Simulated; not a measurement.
# Ca2Mn: a trial structure relaxed

Aim: relax Ca2Mn from this start, cubic Laves (C15) type (Fd-3m, No. 227), and see where it ends.

Program: an electronic-structure code. Level of theory: DFT PBE, scalar-relativistic, plane waves, PAW. These are calculated values, not measurements.

1 further run of the same task is left out (it didn't finish).

## (1) The system as given

Symmetry: Fd-3m, No. 227, cubic system. The conventional cell has a = 8.245 Å, b = 8.245 Å, c = 8.245 Å, α = 90.00°, β = 90.00°, γ = 90.00°. Around Ca (site symmetry -3m) lie 6 Ca at 2.92 Å. Mn (site symmetry -43m) has 12 Ca at 3.42 Å and 4 Mn at 3.57 Å as nearest neighbours.

Structure file:

```
Ca Mn
1.0
     0.00000    4.12246    4.12246
     4.12246    0.00000    4.12246
     4.12246    4.12246    0.00000
Ca Mn
4 2
Direct
  0.62500 0.62500 0.62500
  0.12500 0.62500 0.62500
  0.62500 0.62500 0.12500
  0.62500 0.12500 0.62500
  0.00000 0.00000 0.00000
  0.25000 0.25000 0.25000
```

## (2) Quick check of gap, pressure and forces

Contents of input.yaml:

```yaml
crystal:
  lattice:
    - [0.0, 4.1224582252, 4.1224582252]
    - [4.1224582252, 0.0, 4.1224582252]
    - [4.1224582252, 4.1224582252, 0.0]
  atoms:
    - { symbol: Ca, position: [0.625, 0.625, 0.625] }
    - { symbol: Ca, position: [0.125, 0.625, 0.625] }
    - { symbol: Ca, position: [0.625, 0.625, 0.125] }
    - { symbol: Ca, position: [0.625, 0.125, 0.625] }
    - { symbol: Mn, position: [0.0, 0.0, 0.0], spin: 4.0 }
    - { symbol: Mn, position: [0.25, 0.25, 0.25], spin: 4.0 }
basis:
  ecutwfc: 420
kpoints:
  mp_grid: { grid: [4, 4, 4] }
hamiltonian:
  xc: pbe
scf:
  occupations: { method: gaussian, width: 0.1 }
  lower_state_search: "off"
output:
  forces: true
  stress: true
  eigenvalues: true
  populations: true
magnetization:
  spin_polarized: true
```

The run is started by

```console
dft run input.yaml --threads 1 --pin off --max-ram 2560MiB --backend cpu --events-out ev --progress --plain --runs-dir out
```

Log (excerpt; [...] marks lines left out):

```text
Warning: RAYON_NUM_THREADS=1 ignored (pool sized by the plan → 1); use --threads N
[...]
Pseudopotentials: kind: paw
Pseudopotential: Ca, paw, valence charge 10, recommended cutoff 420 eV (normal), Ca.paw
Pseudopotential: Mn, paw, valence charge 15, recommended cutoff 420 eV (normal), Mn.paw
Functional definition: PBE
[...]
Crystal: 6 atoms, lattice volume = 140.120 Å³
Basis set: ecut = 420 eV, 2733 PW (Γ), exchange–correlation on 80×80×80 points (8 copies of the dense FFT grid, shifted against one another)
Bands: 47, of which v1, the nominal top of the filled ones, is band 35 counted from 1 (34 counted from 0)
Symmetry: 48 space group operations
Space group: Fd-3m (ITA 227), of the structure as read, at distance tolerance 5.2e-5 Å
Magnetic group: BNS 227.128 (UNI 1630), of the structure as read, at distance tolerance 5.2e-5 Å
k-points: 8 of 64
[...]
Starting moments: Σ|m| = 8 μB on 2 of 6 sites
[...]
SCF iter   1: F=—  HF=-15058.696868 eV  |F-HF|=—  |Δ(HF+E_count)|=         —  Δρ=2.87e-2 (↑1.46e-2 ↓2.87e-2)  dr2=4.25e0  dr2_m=3.61e-1  M=8.490 μB ∫|m|=9.329 μB  β_m=0.30  ethr=3.10e-3  ⟨swp⟩=9.8  Hψ=3443  notcnv=0
[...]
spin=Collinear: Kerker preconditioning applied to the charge; magnetization (m = ρ↑ − ρ↓) channel mixes plain (no charge-response kernel on spin).
[...]
Magnetization: 7.6739 μB (38.8369 up, 31.1631 down)
Absolute magnetization: 9.2958 μB (∫|ρ↑−ρ↓|, with the PAW one-centre terms)
Spin contamination: 0.9276 ħ² per cell (⟨S²⟩ above its minimum at these occupations)
Per-site moments (μB) at R_I (Å): [(-0.10794860333212862, 1.2024449935563366), (-0.10794860333212822, 1.2024449935563366), (-0.10794860333212823, 1.2024449935563366), (-0.10794860333212812, 1.2024449935563366), (4.186606232423322, 1.4099917370243558), (4.18660623242332, 1.4099917370243555)]
Free energy (F): -15058.211623 eV
[...]
E sigma→0 (E₀):  -15058.191189 eV
Entropy (-TS):   -0.040868 eV (-6.811 meV/atom)
Fermi energy:    9.540828 eV
[...]
--- Forces (eV/Å), atoms counted from 1 ---
  atom   1  Ca     0.00000000    -0.00000000     0.00000000
  atom   2  Ca     0.00000000    -0.00000000     0.00000000
  atom   3  Ca     0.00000000    -0.00000000    -0.00000000
  atom   4  Ca     0.00000000    -0.00000000    -0.00000000
  atom   5  Mn     0.00000000     0.00000000    -0.00000000
  atom   6  Mn    -0.00000000     0.00000000    -0.00000000
[...]
--- Stress (GPa, compression-positive) ---
        9.540834       0.000000       0.000000
        0.000000       9.540834      -0.000000
        0.000000       0.000000       9.540834
  P = ⅓ Tr σ = 9.5408 GPa (95.408 kbar)
--- Band table (eV; the first three rows and the last of 16) ---
[...]
--- Löwdin populations: 6 sites ---
  site symbol       q [e]    m [muB]
     0     Ca      9.1228    -0.1353
     1     Ca      9.1228    -0.1353
     2     Ca      9.1228    -0.1353
     3     Ca      9.1228    -0.1353
     4     Mn     14.8980     4.2902
     5     Mn     14.8980     4.2902
  spilling = 0.053039 (of n_electrons = 70.000000)
```

Wall time 13 s (1 thread of Arm Neoverse V1, shared host); peak memory 0.44 GiB.

Site by site:

```tsv
atom	moment in the atom's sphere (μB)	Löwdin electrons
Ca1	-0.11	9.12
Ca2	-0.11	9.12
Ca3	-0.11	9.12
Ca4	-0.11	9.12
Mn5	4.19	14.90
Mn6	4.19	14.90
```

The Löwdin counts miss 3.71 of the 70 electrons, which the atomic orbitals do not span, so they are no charges.

The probe gives pressure 9.5 GPa, largest force 0.00 eV/Å, gap on this mesh none (metal). With stress or forces this large, a rough relaxation on a coarse mesh goes ahead of the careful one.

## (3) Coarse relaxation

Contents of input.yaml:

```yaml
crystal:
  lattice:
    - [0.0, 4.1224582252, 4.1224582252]
    - [4.1224582252, 0.0, 4.1224582252]
    - [4.1224582252, 4.1224582252, 0.0]
  atoms:
    - { symbol: Ca, position: [0.625, 0.625, 0.625], spin: -0.12 }
    - { symbol: Ca, position: [0.125, 0.625, 0.625], spin: -0.12 }
    - { symbol: Ca, position: [0.625, 0.625, 0.125], spin: -0.12 }
    - { symbol: Ca, position: [0.625, 0.125, 0.625], spin: -0.12 }
    - { symbol: Mn, position: [0.0, 0.0, 0.0], spin: 4.61 }
    - { symbol: Mn, position: [0.25, 0.25, 0.25], spin: 4.61 }
basis:
  ecutwfc: 420
kpoints:
  mp_grid: { grid: [4, 4, 4] }
hamiltonian:
  xc: pbe
scf:
  occupations: { method: gaussian, width: 0.1 }
  lower_state_search: "off"
output:
  forces: true
  stress: true
  eigenvalues: true
  populations: true
magnetization:
  spin_polarized: true
relax:
  adjacent_minimum: "off"
  f_tol: 0.04
  max_steps: 70
  cell: { stress_tol: 0.4 }
```

The run is started by

```console
dft run input.yaml --threads 1 --pin off --max-ram 2560MiB --backend cpu --events-out ev --progress --plain --runs-dir out
```

Log:

```text
Warning: RAYON_NUM_THREADS=1 ignored (pool sized by the plan → 1); use --threads N
Engine: dft, aarch64-unknown-linux-gnu
[... 4 set-up lines as earlier in the session ...]
  parameter kappa = 0.804
  parameter beta = 0.06672455060314922
  exchange = pbe_x(kappa = kappa, mu = beta*pi^2/3)
  correlation = pbe_c(beta = beta)
Crystal: 6 atoms, lattice volume = 140.120 Å³
Basis set: ecut = 420 eV, 2733 PW (Γ), exchange–correlation on 80×80×80 points (8 copies of the dense FFT grid, shifted against one another)
Bands: 48, of which v1, the nominal top of the filled ones, is band 35 counted from 1 (34 counted from 0)
[... 2 set-up lines as earlier in the session ...]
Magnetic group: BNS 227.128 (UNI 1630), of the structure as read, at distance tolerance 5.2e-5 Å
k-points: 8 of 64
Non-local potential: Ca, projectors of the file, l = 0: 3, l = 1: 2, l = 2: 2
Non-local potential: Mn, projectors of the file, l = 0: 3, l = 1: 2, l = 2: 3, l = 3: 1
PAW form: soft (Blöchl's): semilocal exchange-correlation on the pseudo side does not see the compensation charge
PAW one-centre angular grid: Ca, 110 points (default); XC on 64 Gauss nodes
PAW one-centre angular grid: Mn, 590 points (default); XC on 64 Gauss nodes
Initial density: superposition of atomic densities (chi_scale 0.1, normalization cell)
Starting moments: Σ|m| = 9.7 μB on 6 of 6 sites
Initial wavefunctions: pseudopotential atomic-orbital guess
Functional: x = pbe(κ = 0.804, μ = 0.2195149727645171), c = pbe(β = 0.06672455060314922)
SCF iter   1: F=—  HF=-15058.094899 eV  |F-HF|=—  |Δ(HF+E_count)|=         —  Δρ=2.35e-2 (↑2.35e-2 ↓1.97e-2)  dr2=4.57e0  dr2_m=2.90e-1  M=8.676 μB ∫|m|=9.654 μB  β_m=1.00  ethr=3.10e-3  ⟨swp⟩=10.4  Hψ=3545  notcnv=0
preconditioner: auto → Kerker (q_TF=auto, 2.430 Å⁻¹)  [metal: Δε(μ)=0.031 eV  Ē_g=3.379 eV  σ=0.100 eV  W_gap=0.17  n_scr=26 (ndim 8)  ℏωp=14.7 eV  f_vac=0.000  D(μ)=5.63/eV (n_scr^D=58)]
spin=Collinear: Kerker preconditioning applied to the charge; magnetization (m = ρ↑ − ρ↓) channel mixes plain (no charge-response kernel on spin).
SCF iter   2: F=—  HF=-15058.382247 eV  |F-HF|=—  |Δ(HF+E_count)|=   2.87e-1  Δρ=1.01e-2 (↑9.66e-3 ↓1.01e-2)  dr2=1.48e0  dr2_m=1.63e-3  M=8.494 μB ∫|m|=9.656 μB  β_m=0.30  ethr=3.10e-3  ⟨swp⟩=2.1  Hψ=1124  notcnv=0  defer=50
SCF iter   3: F=—  HF=-15058.172411 eV  |F-HF|=—  |Δ(HF+E_count)|=   2.10e-1  Δρ=9.09e-3 (↑5.02e-3 ↓9.09e-3)  dr2=2.36e-1  dr2_m=2.74e-2  M=8.208 μB ∫|m|=9.455 μB  β_m=0.30  ethr=2.11e-3  ⟨swp⟩=2.2  Hψ=921  notcnv=0  defer=50
SCF iter   4: F=—  HF=-15058.166445 eV  |F-HF|=—  |Δ(HF+E_count)|=   5.97e-3  Δρ=8.13e-3 (↑8.13e-3 ↓5.17e-3)  dr2=1.69e-2  dr2_m=5.34e-2  M=7.996 μB ∫|m|=9.391 μB  β_m=0.30  ethr=3.38e-4  ⟨swp⟩=2.1  Hψ=1337  notcnv=0  defer=54
SCF iter   5: F=—  HF=-15058.186808 eV  |F-HF|=—  |Δ(HF+E_count)|=   2.04e-2  Δρ=8.88e-3 (↑3.13e-3 ↓8.88e-3)  dr2=9.04e-2  dr2_m=4.24e-2  M=7.846 μB ∫|m|=9.274 μB  β_m=0.30  ethr=2.42e-5  ⟨swp⟩=2.1  Hψ=1441  notcnv=0  defer=54
SCF iter   6: F=—  HF=-15058.193375 eV  |F-HF|=—  |Δ(HF+E_count)|=   6.57e-3  Δρ=4.72e-3 (↑4.72e-3 ↓2.66e-3)  dr2=1.06e-2  dr2_m=1.67e-2  M=7.864 μB ∫|m|=9.373 μB  β_m=0.30  ethr=2.42e-5  ⟨swp⟩=2.2  Hψ=1289  notcnv=0  defer=54
SCF iter   7: F=—  HF=-15058.201091 eV  |F-HF|=—  |Δ(HF+E_count)|=   7.72e-3  Δρ=4.87e-3 (↑2.25e-3 ↓4.87e-3)  dr2=2.11e-2  dr2_m=1.57e-2  M=7.775 μB ∫|m|=9.290 μB  β_m=0.30  ethr=1.51e-5  ⟨swp⟩=2.0  Hψ=1229  notcnv=0  defer=54
SCF iter   8: F=—  HF=-15058.204257 eV  |F-HF|=—  |Δ(HF+E_count)|=   3.17e-3  Δρ=2.43e-3 (↑2.26e-3 ↓2.43e-3)  dr2=2.14e-4  dr2_m=7.05e-3  M=7.765 μB ∫|m|=9.323 μB  β_m=0.30  ethr=1.51e-5  ⟨swp⟩=1.9  Hψ=852  notcnv=0  defer=54
SCF iter   9: F=—  HF=-15058.206915 eV  |F-HF|=—  |Δ(HF+E_count)|=   2.66e-3  Δρ=1.91e-3 (↑1.78e-3 ↓1.91e-3)  dr2=8.95e-5  dr2_m=4.37e-3  M=7.742 μB ∫|m|=9.319 μB  β_m=0.30  ethr=3.06e-7  ⟨swp⟩=2.0  Hψ=1292  notcnv=0  defer=56
SCF iter  10: F=—  HF=-15058.208705 eV  |F-HF|=—  |Δ(HF+E_count)|=   1.79e-3  Δρ=1.48e-3 (↑1.48e-3 ↓1.27e-3)  dr2=4.57e-4  dr2_m=2.42e-3  M=7.727 μB ∫|m|=9.325 μB  β_m=0.30  ethr=1.28e-7  ⟨swp⟩=2.2  Hψ=1307  notcnv=0  defer=56
Mixer restart at iter 10: flushing history
spin-set hold released at iteration 10 (site moments contracting): the magnetisation degrees of freedom join the quasi-Newton model from the next iteration; the mixer history was flushed
SCF iter  11: F=—  HF=-15058.209700 eV  |F-HF|=—  |Δ(HF+E_count)|=   9.95e-4  Δρ=1.32e-3 (↑9.89e-4 ↓1.32e-3)  dr2=1.59e-4  dr2_m=1.70e-3  M=7.710 μB ∫|m|=9.312 μB  β_m=0.65  ethr=1.28e-7  ⟨swp⟩=2.0  Hψ=1087  notcnv=0  defer=56
SCF iter  12: F=—  HF=-15058.211767 eV  |F-HF|=—  |Δ(HF+E_count)|=   2.07e-3  Δρ=1.13e-3 (↑1.13e-3 ↓5.79e-4)  dr2=3.87e-3  dr2_m=1.58e-4  M=7.692 μB ∫|m|=9.320 μB  β_m=0.59  ethr=1.28e-7  ⟨swp⟩=2.9  Hψ=1347  notcnv=0  defer=56
SCF iter  13: F=—  HF=-15058.211610 eV  |F-HF|=—  |Δ(HF+E_count)|=   1.57e-4  Δρ=2.61e-4 (↑8.67e-5 ↓2.61e-4)  dr2=3.39e-4  dr2_m=1.46e-5  M=7.672 μB ∫|m|=9.294 μB  β_m=0.65  ethr=1.28e-7  ⟨swp⟩=2.2  Hψ=1343  notcnv=0  defer=56
SCF iter  14: F=—  HF=-15058.211611 eV  |F-HF|=—  |Δ(HF+E_count)|=   9.70e-7  Δρ=8.06e-5 (↑2.20e-5 ↓8.06e-5)  dr2=2.41e-5  dr2_m=2.42e-6  M=7.674 μB ∫|m|=9.296 μB  β_m=0.83  ethr=1.28e-7  ⟨swp⟩=2.0  Hψ=905  notcnv=0  defer=56
SCF iter  15: F=—  HF=-15058.211622 eV  |F-HF|=—  |Δ(HF+E_count)|=   1.08e-5  Δρ=2.10e-5 (↑9.84e-6 ↓2.10e-5)  dr2=2.03e-6  dr2_m=1.40e-7  M=7.674 μB ∫|m|=9.296 μB  β_m=0.91  ethr=3.44e-8  ⟨swp⟩=2.0  Hψ=929  notcnv=0  defer=56
SCF iter  16: F=—  HF=-15058.211623 eV  |F-HF|=—  |Δ(HF+E_count)|=   7.68e-7  Δρ=8.82e-6 (↑8.18e-6 ↓8.82e-6)  dr2=4.16e-7  dr2_m=1.64e-9  M=7.674 μB ∫|m|=9.295 μB  β_m=0.96  ethr=2.90e-9  ⟨swp⟩=2.0  Hψ=1032  notcnv=0  defer=56
SCF iter  17: F=-15058.211623 eV  HF=-15058.211623 eV  |F-HF|=1.05e-8  |Δ(HF+E_count)|=   2.93e-8  Δρ=1.70e-6 (↑1.42e-6 ↓1.70e-6)  dr2=1.44e-8  dr2_m=2.09e-10  M=7.674 μB ∫|m|=9.296 μB  ethr=1.43e-10  ⟨swp⟩=8.8  Hψ=2906  notcnv=0
SCF 1 converged in 17 iterations: F = -15058.211623 eV  dr2 = 1.44e-8
relax step   1: F+E_penalty+E_count = -15058.21162274 eV  Δ(F+E_penalty+E_count) = +0.000e0 eV  max|allowed force component| = 3.469e-18 eV/Å  Δτ_max = 0.0000 Å  P = +9.541 GPa  Ω = 140.120 Å³  (17 SCF iters, dr2 threshold 1.00e-7 eV, accepted)
[... from here on, the SCF cycles and remarks between the steps are left out ...]
relax step   2: F+E_penalty+E_count = -15059.13593160 eV  Δ(F+E_penalty+E_count) = -9.243e-1 eV  max|allowed force component| = 1.301e-17 eV/Å  Δτ_max = 0.0000 Å  P = +4.749 GPa  Ω = 161.627 Å³  energy of the carried Pulay correction = -2.279e-3 eV  (11 SCF iters, dr2 threshold 6.00e-7 eV, accepted)
relax step   3: F+E_penalty+E_count = -15059.56661285 eV  Δ(F+E_penalty+E_count) = -4.307e-1 eV  max|allowed force component| = 1.118e-17 eV/Å  Δτ_max = 0.0000 Å  P = +1.431 GPa  Ω = 185.230 Å³  energy of the carried Pulay correction = -4.437e-3 eV  (12 SCF iters, dr2 threshold 6.00e-7 eV, accepted)
relax step   4: F+E_penalty+E_count = -15059.62270188 eV  Δ(F+E_penalty+E_count) = -5.609e-2 eV  max|allowed force component| = 3.759e-18 eV/Å  Δτ_max = 0.0000 Å  P = +0.035 GPa  Ω = 197.661 Å³  energy of the carried Pulay correction = -5.455e-3 eV  (9 SCF iters, dr2 threshold 6.00e-7 eV, accepted)
relax step   5: F+E_penalty+E_count = -15059.67194990 eV  Δ(F+E_penalty+E_count) = -4.925e-2 eV  max|allowed force component| = 2.030e-18 eV/Å  Δτ_max = 0.0000 Å  P = +0.544 GPa  Ω = 197.661 Å³  stress off target by 5.44e-1 GPa  SCF on the basis re-selected at this cell (its energy is not comparable with the rows above)  (9 SCF iters)
relax step   6: F+E_penalty+E_count = -15059.68228188 eV  Δ(F+E_penalty+E_count) = -1.033e-2 eV  max|allowed force component| = 2.217e-18 eV/Å  Δτ_max = 0.0000 Å  P = +0.131 GPa  Ω = 202.880 Å³  energy of the carried Pulay correction = -5.491e-4 eV  (7 SCF iters, dr2 threshold 6.00e-7 eV, accepted)
relax step   7: F+E_penalty+E_count = -15059.68274600 eV  Δ(F+E_penalty+E_count) = -4.641e-4 eV  max|allowed force component| = 8.674e-19 eV/Å  Δτ_max = 0.0000 Å  P = +0.130 GPa  Ω = 202.880 Å³  stress off target by 1.30e-1 GPa  SCF on the basis re-selected at this cell (its energy is not comparable with the rows above)  (7 SCF iters)
basis re-selected at this cell: Δ(F+E_penalty+E_count) = -4.641e-4 eV, ΔP = -0.001 GPa vs the last step (what re-selecting the basis moved, of the pressure what is left beyond the Pulay correction that the steps carried, after the strain that the cell walked since its last selection, with what the two solves' SCF thresholds leave and, on support functions, any second-order correction that the steps lacked; it is no measure of the basis error at this ecutwfc). This SCF's stress stands 1.30e-1 GPa from its target on what of the cell is left free (relax.cell.stress_tol is 4.00e-1 GPa) and its largest allowed force component is 8.67e-19 eV/Å (relax.f_tol is 4.00e-2 eV/Å): within both
SCF converged after 7 iterations
Magnetization: 9.0683 μB (39.5341 up, 30.4659 down)
Absolute magnetization: 10.0323 μB (∫|ρ↑−ρ↓|, with the PAW one-centre terms)
Spin contamination: 0.6295 ħ² per cell (⟨S²⟩ above its minimum at these occupations)
Per-site moments (μB) at R_I (Å): [(-0.04051446138446217, 1.3603339015490907), (-0.040514461384462346, 1.3603339015490907), (-0.040514461384460805, 1.3603339015490907), (-0.040514461384462304, 1.3603339015490907), (4.673760608130358, 1.595132892611987), (4.673760608130358, 1.595132892611987)]
Free energy (F): -15059.682746 eV
Harris-Foulkes:  -15059.682746 eV  (|F-HF|=1.02e-10)
Internal energy: -15059.638550 eV  (E = F + TS)
E sigma→0 (E₀):  -15059.660648 eV
Entropy (-TS):   -0.044196 eV (-7.366 meV/atom)
Fermi energy:    6.109759 eV
--- Per-component energies (eV) ---
  E_band       = -1403.886376
  E_kinetic    = 1699.512843
  E_local      = -8648.178479  (includes V_loc(G=0)·N_el)
  E_nonlocal   = 761.248457
  E_hartree    = 3308.457441
  E_xc         = -763.221558
  E_vxc        = -958.102918  (∫ρ·V_xc dr)
  E_paw        = -6046.397232  (= ΣΔE_a)
  E_vpaw       = -875.281818  (= ΣTr[D̂ρ^β])
  E_aug_tail   = -0.000044  (compensation charges beyond the density's cutoff)
  E_ewald      = -5371.059978
  E_smearing   = -0.044196  (= −TS)
  E_closure    = -0.000000  (closes the sum)
  Σ components = -15059.682746   (vs F -15059.682746, Δ=0.00e0)
--- Forces (eV/Å), atoms counted from 1 ---
  atom   1  Ca     0.00000000     0.00000000     0.00000000
  atom   2  Ca    -0.00000000     0.00000000     0.00000000
  atom   3  Ca     0.00000000    -0.00000000    -0.00000000
  atom   4  Ca    -0.00000000    -0.00000000    -0.00000000
  atom   5  Mn     0.00000000     0.00000000     0.00000000
  atom   6  Mn     0.00000000    -0.00000000     0.00000000
  max |Σ_I F_I| component: 1.95e-18 eV/Å
--- Stress (GPa, compression-positive) ---
        0.130024      -0.000000      -0.000000
       -0.000000       0.130024      -0.000000
       -0.000000      -0.000000       0.130024
  P = ⅓ Tr σ = 0.1300 GPa (1.300 kbar)
--- Band table (eV; the first three rows and the last of 16) ---
  k-point 0 ↑: bands = ["-76.1304", "-76.1303", "-44.8600", "-44.8600", "-44.8600", "-44.8595", "-44.8595", "-44.8595", "-35.5651", "-35.4863", "-35.4863", "-35.4863", "-17.0003", "-16.6910", "-16.6910", "-16.6910", "-16.5980", "-16.5980", "-16.3962", "-16.3962", "-16.3962", "-16.3518", "-16.3518", "-16.3518", "1.3625", "2.7595", "2.7595", "2.7822", "2.7822", "2.7822", "2.9032", "2.9032", "2.9032", "2.9414", "2.9414", "4.4563", "5.8578", "5.8578", "5.8578", "5.8843", "6.3752", "6.3752", "6.3752", "7.1944", "7.1944", "7.1944", "7.8244", "7.8244"]
[... 3 lines left out ...]
--- Relaxed structure (5 steps of the walk, 5 accepted, 2 SCFs on fresh bases) ---
  F+E_penalty+E_count = -15059.68274600 eV   max|allowed force component| = 8.674e-19 eV/Å   (the final SCF, on the basis selected at the relaxed cell)
  cell:  # Å, volume = 202.8802 Å³
    - [2.6750703172701857e-34, 4.663764007094862, 4.663764007094862]
    - [4.663764007094862, -7.770442350165774e-34, 4.663764007094862]
    - [4.663764007094862, 4.663764007094862, -1.0700281269080738e-33]
  atoms:
    - { symbol: Ca, position: [0.625, 0.625, 0.625] }
    - { symbol: Ca, position: [0.125, 0.625, 0.625] }
    - { symbol: Ca, position: [0.625, 0.625, 0.125] }
    - { symbol: Ca, position: [0.625, 0.125, 0.625] }
    - { symbol: Mn, position: [-1.7191016727113892e-34, 3.1194249932268165e-34, 6.4802465855086e-35] }
    - { symbol: Mn, position: [0.25, 0.25, 0.25] }
--- Löwdin populations: 6 sites ---
  site symbol       q [e]    m [muB]
     0     Ca      9.3256    -0.0884
     1     Ca      9.3256    -0.0884
     2     Ca      9.3256    -0.0884
     3     Ca      9.3256    -0.0884
     4     Mn     14.8114     4.6971
     5     Mn     14.8114     4.6971
  spilling = 0.043926 (of n_electrons = 70.000000)
```

Wall time 74 s (1 thread of Arm Neoverse V1, shared host); peak memory 0.52 GiB.

The steps of the relaxation:

| step | E - E(step 1) (eV/cell) | largest force component (eV/Å) | pressure (GPa) | volume (Å³) |
| --- | --- | --- | --- | --- |
| 1 | 0.0000 | 0.0000 | 9.54 | 140.12 |
| 2 | -0.9243 | 0.0000 | 4.75 | 161.63 |
| 3 | -1.3550 | 0.0000 | 1.43 | 185.23 |
| 4 | -1.4111 | 0.0000 | 0.04 | 197.66 |
| 5 | -1.4603 | 0.0000 | 0.54 | 197.66 |
| 6 | -1.4707 | 0.0000 | 0.13 | 202.88 |
| 7 | -1.4711 | 0.0000 | 0.13 | 202.88 |

Step 1 is the start. Steps 5, 7 each repeat the geometry before them on a plane-wave basis chosen anew, so the energy can jump there without any move.

Lengths and angles in the start's conventional setting:

|  | before | after | change |
| --- | --- | --- | --- |
| a (Å) | 8.245 | 9.328 | +13.1 % |
| b (Å) | 8.245 | 9.328 | +13.1 % |
| c (Å) | 8.245 | 9.328 | +13.1 % |
| volume (Å³/atom) | 23.35 | 33.81 | +44.8 % |
| shortest distance (Å) | 2.915 | 3.298 | +13.1 % |
| space group (0.01 Å) | Fd-3m | Fd-3m | same |

Forces and stress were held to the start's 48 operations: a distortion of lower symmetry was not tested.

By site:

```tsv
atom	moment in the atom's sphere (μB)	Löwdin electrons
Ca1	-0.04	9.33
Ca2	-0.04	9.33
Ca3	-0.04	9.33
Ca4	-0.04	9.33
Mn5	4.67	14.81
Mn6	4.67	14.81
```

The Löwdin counts miss 3.08 of the 70 electrons, which the atomic orbitals do not span, so they are no charges.

(Continued in part 2 of 2.)
